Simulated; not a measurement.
**Al2N3: one candidate structure**

Where does Al2N3 go from the start given, A-type sesquioxide type (P-3m1, No. 164)?

Method: DFT PBE, scalar-relativistic, plane waves, PAW.

3 further runs of the same task are left out: 3 set aside as unsound or not needed.

### 1 The starting structure

The structure is trigonal, space group P-3m1 (No. 164). Conventional cell: a = 3.337 Å, b = 3.337 Å, c = 5.192 Å, α = 90.00°, β = 90.00°, γ = 120.00°. Around Al (site symmetry 3m) lie 7 N at 2.01 to 2.31 Å. Around N (site symmetry -3m) lie 6 Al at 2.31 Å. N (site symmetry 3m) has 4 Al at 2.01 to 2.08 Å as nearest neighbours.

Structure file:

```cif
data_structure
_symmetry_space_group_name_H-M 'P-3m1'
_symmetry_Int_Tables_number 164
_cell_length_a 3.3374
_cell_length_b 3.3374
_cell_length_c 5.1924
_cell_angle_alpha 90.000
_cell_angle_beta 90.000
_cell_angle_gamma 120.000
_cell_volume 50.09
loop_
_atom_site_label
_atom_site_type_symbol
_atom_site_symmetry_multiplicity
_atom_site_Wyckoff_symbol
_atom_site_fract_x
_atom_site_fract_y
_atom_site_fract_z
_atom_site_occupancy
Al1 Al 2 d 0.33333 0.66667 0.24500 1
N1 N 1 a 0.00000 0.00000 0.00000 1
N2 N 2 d 0.33333 0.66667 0.64500 1
```

### 2 Quick check of gap, pressure and forces

input.yaml

```yaml
crystal:
  lattice:
    - [3.337394438, 0.0, 0.0]
    - [-1.668697219, 2.8902683658, 0.0]
    - [0.0, 0.0, 5.1924436308]
  atoms:
    - { symbol: Al, position: [0.3333333333, 0.6666666667, 0.245] }
    - { symbol: Al, position: [0.6666666667, 0.3333333333, 0.755] }
    - { symbol: "N", position: [0.0, 0.0, 0.0] }
    - { symbol: "N", position: [0.3333333333, 0.6666666667, 0.645] }
    - { symbol: "N", position: [0.6666666667, 0.3333333333, 0.355] }
basis:
  ecutwfc: 420
kpoints:
  mp_grid: { grid: [6, 6, 4] }
hamiltonian:
  xc: pbe
scf:
  occupations: { method: gaussian, width: 0.1 }
  lower_state_search: "off"
output:
  forces: true
  stress: true
  eigenvalues: true
```

Launch:

```
$ dft run input.yaml --threads 1 --pin off --max-ram 2560MiB --backend cpu --events-out ev --progress --plain --runs-dir out
```

The log of the run, shortened:

```text
Warning: RAYON_NUM_THREADS=1 ignored (pool sized by the plan → 1); use --threads N
[...]
Pseudopotentials: kind: paw
Pseudopotential: Al, paw, valence charge 3, recommended cutoff 420 eV (normal), Al.paw
Pseudopotential: N, paw, valence charge 5, recommended cutoff 420 eV (normal), N.paw
Functional definition: PBE
[...]
Crystal: 5 atoms, lattice volume = 50.086 Å³
Basis set: ecut = 420 eV, 977 PW (Γ), exchange–correlation on 48×48×72 points (8 copies of the dense FFT grid, shifted against one another)
Bands: 16, of which v1, the nominal top of the filled ones, is band 11 counted from 1 (10 counted from 0)
Symmetry: 12 space group operations
Space group: P-3m1 (ITA 164), of the structure as read, at distance tolerance 3.7e-5 Å
k-points: 24 of 144
[...]
SCF iter   1: F=—  HF=-2225.826200 eV  |F-HF|=—  |Δ(HF+E_count)|=         —  Δρ=6.88e-3  dr2=1.09e-2  ethr=1.77e-3  ⟨swp⟩=5.8  Hψ=2186  notcnv=0
[...]
SCF iter   7: F=-2225.824705 eV  HF=-2225.824705 eV  |F-HF|=2.15e-10  |Δ(HF+E_count)|=  6.88e-10  Δρ=1.77e-6  dr2=1.66e-9  ethr=4.76e-10  ⟨swp⟩=5.5  Hψ=1409  notcnv=0
[...]
SCF converged after 7 iterations
Free energy (F): -2225.824705 eV
[...]
E sigma→0 (E₀):  -2225.817154 eV
Entropy (-TS):   -0.015102 eV (-3.020 meV/atom)
Fermi energy:    7.999034 eV
[...]
--- Forces (eV/Å), atoms counted from 1 ---
  atom   1  Al    -0.00000000    -0.00000000     0.07640417
  atom   2  Al    -0.00000000     0.00000000    -0.07640417
  atom   3  N     -0.00000000    -0.00000000     0.00000000
  atom   4  N      0.00000000    -0.00000000     1.63606570
  atom   5  N     -0.00000000     0.00000000    -1.63606570
[...]
--- Stress (GPa, compression-positive) ---
      -18.289147       0.000000      -0.000000
        0.000000     -18.289147       0.000000
       -0.000000       0.000000       2.154844
  P = ⅓ Tr σ = -11.4745 GPa (-114.745 kbar)
--- Band table (eV; the first three rows and the last of 24) ---
  k-point 0: bands = ["-8.7214", "-5.3646", "-5.0336", "4.2380", "4.7564", "5.2097", "5.2097", "6.1042", "6.1042", "7.6285", "7.6285", "8.4794", "11.7967", "14.9685", "15.4364", "16.9902"]
[...]
```

Wall time 1.9 s (1 thread of Intel Xeon Platinum 8488C (Sapphire Rapids), shared host); peak memory 0.33 GiB.

The probe gives pressure -11.5 GPa, largest force 1.64 eV/Å, gap on this mesh none (metal). Stress or forces are large, so a loose relaxation on a coarse mesh comes first.

### 3 Rough relaxation on the coarse mesh

Edit input.yaml of step 2 so:

```diff
@@ -24 +24,6 @@
   eigenvalues: true
+relax:
+  adjacent_minimum: "off"
+  f_tol: 0.04
+  max_steps: 70
+  cell: { stress_tol: 0.4 }
```

Launch:

```
$ dft run input.yaml --threads 1 --pin off --max-ram 2560MiB --backend cpu --events-out ev --progress --plain --runs-dir out
```

The log of the run:

```text
Warning: RAYON_NUM_THREADS=1 ignored (pool sized by the plan → 1); use --threads N
Engine: dft, x86_64-unknown-linux-gnu
[... 4 set-up lines as earlier in the session ...]
  parameter kappa = 0.804
  parameter beta = 0.06672455060314922
  exchange = pbe_x(kappa = kappa, mu = beta*pi^2/3)
  correlation = pbe_c(beta = beta)
Crystal: 5 atoms, lattice volume = 50.086 Å³
Basis set: ecut = 420 eV, 977 PW (Γ), exchange–correlation on 48×48×72 points (8 copies of the dense FFT grid, shifted against one another)
Bands: 16, of which v1, the nominal top of the filled ones, is band 11 counted from 1 (10 counted from 0)
[... 2 set-up lines as earlier in the session ...]
k-points: 24 of 144
Non-local potential: Al, projectors of the file, l = 0: 2, l = 1: 2, l = 2: 1
Non-local potential: N, projectors of the file, l = 0: 2, l = 1: 2, l = 2: 1
PAW form: soft (Blöchl's): semilocal exchange-correlation on the pseudo side does not see the compensation charge
PAW one-centre angular grid: Al, 110 points (default); XC on 64 Gauss nodes
PAW one-centre angular grid: N, 110 points (default); XC on 64 Gauss nodes
Initial density: superposition of atomic densities (neutral atoms: chi_scale 0, normalization atom), corrected by the library's trained network
Initial wavefunctions: pseudopotential atomic-orbital guess
Functional: x = pbe(κ = 0.804, μ = 0.2195149727645171), c = pbe(β = 0.06672455060314922)
SCF iter   1: F=—  HF=-2225.826200 eV  |F-HF|=—  |Δ(HF+E_count)|=         —  Δρ=6.88e-3  dr2=1.09e-2  ethr=1.77e-3  ⟨swp⟩=5.8  Hψ=2186  notcnv=0
preconditioner: auto → none  [metal: Δε(μ)=0.040 eV  Ē_g=11.781 eV  σ=0.100 eV  W_gap=0.22  n_scr=8 (ndim 8)  ℏωp=24.0 eV  f_vac=0.000  D(μ)=2.88/eV (n_scr^D=22)  sad-step TF]
SCF iter   2: F=—  HF=-2225.825101 eV  |F-HF|=—  |Δ(HF+E_count)|=   1.10e-3  Δρ=3.24e-3  dr2=2.76e-3  ethr=5.21e-5  ⟨swp⟩=1.0  Hψ=576  notcnv=0
SCF iter   3: F=—  HF=-2225.824902 eV  |F-HF|=—  |Δ(HF+E_count)|=   1.98e-4  Δρ=4.33e-4  dr2=7.87e-5  ethr=1.31e-5  ⟨swp⟩=2.7  Hψ=627  notcnv=0
SCF iter   4: F=—  HF=-2225.824706 eV  |F-HF|=—  |Δ(HF+E_count)|=   1.96e-4  Δρ=1.46e-4  dr2=1.87e-5  ethr=3.75e-7  ⟨swp⟩=2.0  Hψ=568  notcnv=0
SCF iter   5: F=—  HF=-2225.824705 eV  |F-HF|=—  |Δ(HF+E_count)|=   1.18e-6  Δρ=5.71e-5  dr2=2.91e-6  ethr=8.89e-8  ⟨swp⟩=1.0  Hψ=373  notcnv=0
SCF iter   6: F=—  HF=-2225.824705 eV  |F-HF|=—  |Δ(HF+E_count)|=   2.37e-7  Δρ=1.26e-5  dr2=1.19e-7  ethr=1.38e-8  ⟨swp⟩=2.2  Hψ=558  notcnv=0
SCF iter   7: F=-2225.824705 eV  HF=-2225.824705 eV  |F-HF|=2.16e-10  |Δ(HF+E_count)|=  6.79e-10  Δρ=1.78e-6  dr2=1.66e-9  ethr=4.76e-10  ⟨swp⟩=5.5  Hψ=1409  notcnv=0
SCF 1 converged in 7 iterations: F = -2225.824705 eV  dr2 = 1.66e-9
relax step   1: F+E_penalty+E_count = -2225.82470487 eV  Δ(F+E_penalty+E_count) = +0.000e0 eV  max|allowed force component| = 1.636e0 eV/Å  Δτ_max = 0.0000 Å  P = -11.474 GPa  Ω = 50.086 Å³  (7 SCF iters, dr2 threshold 1.00e-7 eV, accepted)
Crystal: 5 atoms, lattice volume = 48.284 Å³
Basis set: ecut = 420 eV, 965 PW (Γ), exchange–correlation on 48×48×72 points (8 copies of the dense FFT grid, shifted against one another)
Initial density: handed on by an earlier stage of this run
Initial wavefunctions: those handed on with the density
iter 1 solved again at ethr=2.44e-4 eV; its pass at ethr=3.10e-3 eV (dr2=5.12e-2 eV) is discarded
SCF iter   1: F=—  HF=-2226.130632 eV  |F-HF|=—  |Δ(HF+E_count)|=         —  Δρ=1.30e-2  dr2=5.24e-2  ethr=2.44e-4  ⟨swp⟩=1.0  Hψ=2368  notcnv=0
preconditioner: auto → none  [metal: Δε(μ)=0.016 eV  Ē_g=12.182 eV  σ=0.100 eV  W_gap=0.09  n_scr=8 (ndim 8)  ℏωp=24.5 eV  f_vac=0.000  D(μ)=3.19/eV (n_scr^D=34)]
SCF iter   2: F=—  HF=-2226.114141 eV  |F-HF|=—  |Δ(HF+E_count)|=   1.65e-2  Δρ=3.90e-3  dr2=6.31e-3  ethr=2.44e-4  ⟨swp⟩=2.4  Hψ=599  notcnv=0
SCF iter   3: F=—  HF=-2226.112989 eV  |F-HF|=—  |Δ(HF+E_count)|=   1.15e-3  Δρ=1.21e-3  dr2=4.51e-4  ethr=3.00e-5  ⟨swp⟩=1.0  Hψ=393  notcnv=0
SCF iter   4: F=—  HF=-2226.112826 eV  |F-HF|=—  |Δ(HF+E_count)|=   1.63e-4  Δρ=2.18e-4  dr2=2.09e-5  ethr=2.15e-6  ⟨swp⟩=2.5  Hψ=611  notcnv=0
SCF iter   5: F=—  HF=-2226.112825 eV  |F-HF|=—  |Δ(HF+E_count)|=   3.49e-7  Δρ=5.94e-5  dr2=5.52e-7  ethr=9.98e-8  ⟨swp⟩=2.3  Hψ=581  notcnv=0
SCF iter   6: F=-2226.112826 eV  HF=-2226.112826 eV  |F-HF|=2.39e-9  |Δ(HF+E_count)|=   3.79e-7  Δρ=5.19e-6  dr2=1.07e-8  ethr=2.38e-9  ⟨swp⟩=5.1  Hψ=1668  notcnv=0
SCF 2 converged in 6 iterations: F = -2226.112826 eV  dr2 = 1.07e-8
relax step   2: F+E_penalty+E_count = -2226.11282585 eV  Δ(F+E_penalty+E_count) = -2.881e-1 eV  max|allowed force component| = 1.137e0 eV/Å  Δτ_max = 0.0444 Å  P = -5.628 GPa  Ω = 48.284 Å³  energy of the carried Pulay correction = +6.295e-3 eV  (6 SCF iters, dr2 threshold 5.00e-7 eV, accepted)
Crystal: 5 atoms, lattice volume = 45.960 Å³
Basis set: ecut = 420 eV, 895 PW (Γ), exchange–correlation on 48×48×72 points (8 copies of the dense FFT grid, shifted against one another)
iter 1 solved again at ethr=1.31e-3 eV; its pass at ethr=3.10e-3 eV (dr2=2.76e-1 eV) is discarded
SCF iter   1: F=—  HF=-2226.418828 eV  |F-HF|=—  |Δ(HF+E_count)|=         —  Δρ=2.98e-2  dr2=2.76e-1  ethr=1.31e-3  ⟨swp⟩=1.0  Hψ=2576  notcnv=0
preconditioner: auto → Kerker (q_TF=auto, 2.394 Å⁻¹)  [metal: Δε(μ)=0.024 eV  Ē_g=12.861 eV  σ=0.100 eV  W_gap=0.14  n_scr=10 (ndim 8)  ℏωp=25.1 eV  f_vac=0.000  D(μ)=3.82/eV (n_scr^D=36)]
SCF iter   2: F=—  HF=-2226.350009 eV  |F-HF|=—  |Δ(HF+E_count)|=   6.88e-2  Δρ=1.53e-2  dr2=8.83e-2  ethr=1.31e-3  ⟨swp⟩=2.0  Hψ=468  notcnv=0
SCF iter   3: F=—  HF=-2226.323181 eV  |F-HF|=—  |Δ(HF+E_count)|=   2.68e-2  Δρ=2.44e-3  dr2=2.68e-3  ethr=4.20e-4  ⟨swp⟩=2.6  Hψ=712  notcnv=0
SCF iter   4: F=—  HF=-2226.322879 eV  |F-HF|=—  |Δ(HF+E_count)|=   3.01e-4  Δρ=3.69e-4  dr2=6.30e-5  ethr=1.28e-5  ⟨swp⟩=1.8  Hψ=567  notcnv=0
SCF iter   5: F=—  HF=-2226.322827 eV  |F-HF|=—  |Δ(HF+E_count)|=   5.20e-5  Δρ=9.34e-5  dr2=5.42e-6  ethr=3.00e-7  ⟨swp⟩=2.2  Hψ=645  notcnv=0
SCF iter   6: F=-2226.322830 eV  HF=-2226.322830 eV  |F-HF|=1.32e-7  |Δ(HF+E_count)|=   2.79e-6  Δρ=2.66e-5  dr2=4.95e-7  ethr=2.38e-9  ⟨swp⟩=6.0  Hψ=1833  notcnv=0
SCF 3 converged in 6 iterations: F = -2226.322830 eV  dr2 = 4.95e-7
relax step   3: F+E_penalty+E_count = -2226.32283007 eV  Δ(F+E_penalty+E_count) = -2.100e-1 eV  max|allowed force component| = 8.741e-1 eV/Å  Δτ_max = 0.0967 Å  P = +10.225 GPa  Ω = 45.960 Å³  energy of the carried Pulay correction = +1.477e-2 eV  (6 SCF iters, dr2 threshold 5.00e-7 eV, accepted)
[... 11 lines left out ...]
relax step   4: F+E_penalty+E_count = -2226.45034505 eV  Δ(F+E_penalty+E_count) = -1.275e-1 eV  max|allowed force component| = 5.563e-1 eV/Å  Δτ_max = 0.0581 Å  P = +3.820 GPa  Ω = 47.086 Å³  energy of the carried Pulay correction = +1.061e-2 eV  (6 SCF iters, dr2 threshold 5.00e-7 eV, accepted)
[... 12 lines left out ...]
relax step   5: F+E_penalty+E_count = -2226.48114002 eV  Δ(F+E_penalty+E_count) = -3.079e-2 eV  max|allowed force component| = 1.505e-1 eV/Å  Δτ_max = 0.0523 Å  P = -1.204 GPa  Ω = 47.513 Å³  energy of the carried Pulay correction = +9.061e-3 eV  (7 SCF iters, dr2 threshold 5.00e-7 eV, accepted)
[... 10 lines left out ...]
relax step   6: F+E_penalty+E_count = -2226.48995141 eV  Δ(F+E_penalty+E_count) = -8.811e-3 eV  max|allowed force component| = 2.139e-2 eV/Å  Δτ_max = 0.0148 Å  P = +0.018 GPa  Ω = 47.335 Å³  energy of the carried Pulay correction = +9.705e-3 eV  (6 SCF iters, dr2 threshold 5.00e-7 eV, accepted)
[... 12 lines left out ...]
relax step   7: F+E_penalty+E_count = -2226.49321165 eV  Δ(F+E_penalty+E_count) = -3.260e-3 eV  max|allowed force component| = 1.963e-2 eV/Å  Δτ_max = 0.0000 Å  P = +0.035 GPa  Ω = 47.335 Å³  stress off target by 8.66e-1 GPa  SCF on the basis re-selected at this cell (its energy is not comparable with the rows above)  (6 SCF iters)
[... 12 lines left out ...]
relax step   8: F+E_penalty+E_count = -2226.49441189 eV  Δ(F+E_penalty+E_count) = -1.200e-3 eV  max|allowed force component| = 2.450e-3 eV/Å  Δτ_max = 0.0046 Å  P = +0.049 GPa  Ω = 47.351 Å³  energy of the carried Pulay correction = +1.358e-4 eV  (6 SCF iters, dr2 threshold 5.00e-7 eV, accepted)
iter 1 solved again at ethr=1.92e-8 eV; its pass at ethr=3.10e-3 eV (dr2=4.04e-6 eV) is discarded
SCF iter   1: F=—  HF=-2226.494377 eV  |F-HF|=—  |Δ(HF+E_count)|=         —  Δρ=3.54e-5  dr2=5.15e-8  ethr=1.92e-8  ⟨swp⟩=3.3  Hψ=3268  notcnv=0
preconditioner: auto → Kerker (q_TF=auto, 2.383 Å⁻¹)  [metal: Δε(μ)=0.024 eV  Ē_g=12.644 eV  σ=0.100 eV  W_gap=0.14  n_scr=10 (ndim 8)  ℏωp=24.7 eV  f_vac=0.000  D(μ)=2.80/eV (n_scr^D=34)]
SCF iter   2: F=—  HF=-2226.494407 eV  |F-HF|=—  |Δ(HF+E_count)|=   2.94e-5  Δρ=1.88e-5  dr2=1.63e-8  ethr=2.45e-10  ⟨swp⟩=2.0  Hψ=640  notcnv=0
iter 3 did not close the SCF: its close was put off for the readings that it lacked (scf_convergence_deferred on its scf_iter line)
SCF iter   3: F=-2226.494407 eV  HF=-2226.494407 eV  |F-HF|=3.60e-10  |Δ(HF+E_count)|=   1.87e-7  Δρ=1.17e-6  dr2=6.20e-10  ethr=7.77e-11  ⟨swp⟩=2.0  Hψ=641  notcnv=0
iter 4 did not close the SCF: its close was put off for the readings that it lacked (scf_convergence_deferred on its scf_iter line)
SCF iter   4: F=-2226.494407 eV  HF=-2226.494407 eV  |F-HF|=7.69e-11  |Δ(HF+E_count)|=  3.42e-10  Δρ=5.25e-7  dr2=2.06e-10  ethr=2.95e-12  ⟨swp⟩=2.1  Hψ=531  notcnv=0
iter 5 did not close the SCF: its close was put off for the readings that it lacked (scf_convergence_deferred on its scf_iter line)
SCF iter   5: F=-2226.494407 eV  HF=-2226.494407 eV  |F-HF|=4.09e-12  |Δ(HF+E_count)|=  1.33e-10  Δρ=1.44e-7  dr2=2.56e-11  ethr=1.00e-12  ⟨swp⟩=2.7  Hψ=637  notcnv=0
SCF iter   6: F=-2226.494407 eV  HF=-2226.494407 eV  |F-HF|=1.82e-12  |Δ(HF+E_count)|=  6.82e-12  Δρ=4.33e-8  dr2=1.94e-12  ethr=1.00e-12  ⟨swp⟩=2.0  Hψ=946  notcnv=0
SCF 9 converged in 6 iterations: F = -2226.494407 eV  dr2 = 1.94e-12
relax step   9: F+E_penalty+E_count = -2226.49440669 eV  Δ(F+E_penalty+E_count) = +5.192e-6 eV  max|allowed force component| = 2.553e-3 eV/Å  Δτ_max = 0.0000 Å  P = +0.046 GPa  Ω = 47.351 Å³  stress off target by 5.82e-2 GPa  SCF on the basis re-selected at this cell (its energy is not comparable with the rows above)  (6 SCF iters)
basis re-selected at this cell: Δ(F+E_penalty+E_count) = +5.192e-6 eV, ΔP = -0.003 GPa vs the last step (what re-selecting the basis moved, of the pressure what is left beyond the Pulay correction that the steps carried, after the strain that the cell walked since its last selection, with what the two solves' SCF thresholds leave and, on support functions, any second-order correction that the steps lacked; it is no measure of the basis error at this ecutwfc). This SCF's stress stands 5.82e-2 GPa from its target on what of the cell is left free (relax.cell.stress_tol is 4.00e-1 GPa) and its largest allowed force component is 2.55e-3 eV/Å (relax.f_tol is 4.00e-2 eV/Å): within both
SCF converged after 6 iterations
Free energy (F): -2226.494407 eV
Harris-Foulkes:  -2226.494407 eV  (|F-HF|=1.82e-12)
Internal energy: -2226.480425 eV  (E = F + TS)
E sigma→0 (E₀):  -2226.487416 eV
Entropy (-TS):   -0.013982 eV (-2.796 meV/atom)
Fermi energy:    8.161097 eV
--- Per-component energies (eV) ---
  E_band       = 42.947612
  E_kinetic    = 438.820000
  E_local      = -551.790389  (includes V_loc(G=0)·N_el)
  E_nonlocal   = 157.712233
  E_hartree    = 174.585329
  E_xc         = -260.497906
  E_vxc        = -288.089348  (∫ρ·V_xc dr)
  E_paw        = -1315.015970  (= ΣΔE_a)
  E_vpaw       = -62.875813  (= ΣTr[D̂ρ^β])
  E_aug_tail   = 0.000276  (compensation charges beyond the density's cutoff)
  E_ewald      = -870.293998
  E_smearing   = -0.013982  (= −TS)
  E_closure    = -0.000000  (closes the sum)
  Σ components = -2226.494407   (vs F -2226.494407, Δ=0.00e0)
--- Forces (eV/Å), atoms counted from 1 ---
  atom   1  Al    -0.00000000     0.00000000    -0.00076999
  atom   2  Al     0.00000000    -0.00000000     0.00076999
  atom   3  N     -0.00000000     0.00000000     0.00000000
  atom   4  N      0.00000000     0.00000000     0.00255297
  atom   5  N      0.00000000    -0.00000000    -0.00255297
  max |Σ_I F_I| component: 3.70e-17 eV/Å
--- Stress (GPa, compression-positive) ---
        0.039826       0.000000       0.000000
        0.000000       0.039826       0.000000
        0.000000       0.000000       0.058250
  P = ⅓ Tr σ = 0.0460 GPa (0.460 kbar)
--- Band table (eV; the first three rows and the last of 24) ---
  k-point 0: bands = ["-8.5420", "-5.7642", "-5.1729", "4.7627", "4.9710", "6.4220", "6.4220", "6.6677", "6.6677", "8.0510", "8.0510", "9.7620", "13.5968", "15.7625", "15.9050", "18.8105"]
  k-point 1: bands = ["-8.3371", "-6.7236", "-4.2250", "3.4313", "6.2770", "6.2770", "6.4367", "6.9380", "6.9380", "7.9025", "7.9025", "9.1777", "13.7737", "15.4806", "16.5822", "18.4419"]
  k-point 2: bands = ["-7.8662", "-7.5426", "-3.6577", "2.7713", "6.2012", "6.2012", "7.2235", "7.2235", "7.6698", "7.6698", "7.7667", "8.0682", "13.8274", "15.6654", "16.8570", "18.2010"]
  k-point 23: bands = ["-5.2266", "-5.2266", "-4.9985", "1.9339", "1.9339", "2.3485", "5.7387", "5.8207", "5.8207", "7.3490", "7.3714", "7.3714", "16.8224", "16.8224", "19.0185", "19.8058"]
--- Relaxed structure (7 steps of the walk, 7 accepted, 2 SCFs on fresh bases) ---
  F+E_penalty+E_count = -2226.49440669 eV   max|allowed force component| = 2.553e-3 eV/Å   (the final SCF, on the basis selected at the relaxed cell)
  cell:  # Å, volume = 47.3513 Å³
    - [3.1118090798499276, 5.158490453742373e-34, 8.48947501872534e-18]
    - [-1.5559045399249638, 2.6949057148771165, -4.24473750936268e-18]
    - [1.3208244128285869e-17, 1.4635732218261455e-32, 5.646448229343015]
  atoms:
    - { symbol: Al, position: [0.3333333333333333, 0.6666666666666666, 0.22775462211851516] }
    - { symbol: Al, position: [0.6666666666666666, 0.3333333333333333, 0.7722453778814847] }
    - { symbol: N, position: [-1.1242121348056776e-34, 1.6853098748037761e-34, 0.0] }
    - { symbol: N, position: [0.3333333333333333, 0.6666666666666666, 0.6619852140142285] }
    - { symbol: N, position: [0.6666666666666666, 0.3333333333333333, 0.3380147859857714] }
```

It took 12 s on 1 thread of Intel Xeon Platinum 8488C (Sapphire Rapids), shared host; peak memory 0.35 GiB.

The steps of the relaxation:

| step | energy from step 1 (eV/cell) | largest force component (eV/Å) | pressure (GPa) | volume (Å³) |
| --- | --- | --- | --- | --- |
| 1 | 0.0000 | 1.6361 | -11.47 | 50.09 |
| 2 | -0.2881 | 1.1368 | -5.63 | 48.28 |
| 3 | -0.4981 | 0.8741 | 10.23 | 45.96 |
| 4 | -0.6256 | 0.5563 | 3.82 | 47.09 |
| 5 | -0.6564 | 0.1505 | -1.20 | 47.51 |
| 6 | -0.6652 | 0.0214 | 0.02 | 47.34 |
| 7 | -0.6685 | 0.0196 | 0.03 | 47.34 |
| 8 | -0.6697 | 0.0024 | 0.05 | 47.35 |
| 9 | -0.6697 | 0.0026 | 0.05 | 47.35 |

Step 1 is the start. Steps 7, 9 each repeat the geometry before them on a plane-wave basis chosen anew, so the energy can jump there without any move.

|  | before | after | change |
| --- | --- | --- | --- |
| a (Å) | 3.337 | 3.112 | -6.8 % |
| b (Å) | 3.337 | 3.112 | -6.8 % |
| c (Å) | 5.192 | 5.646 | +8.7 % |
| volume (Å³/atom) | 10.02 | 9.47 | -5.5 % |
| shortest distance (Å) | 2.010 | 1.901 | -5.4 % |
| space group (0.01 Å) | P-3m1 | P-3m1 | same |

Forces and stress were held to the start's 12 operations: a distortion of lower symmetry was not tested.

(Continued in part 2 of 2.)
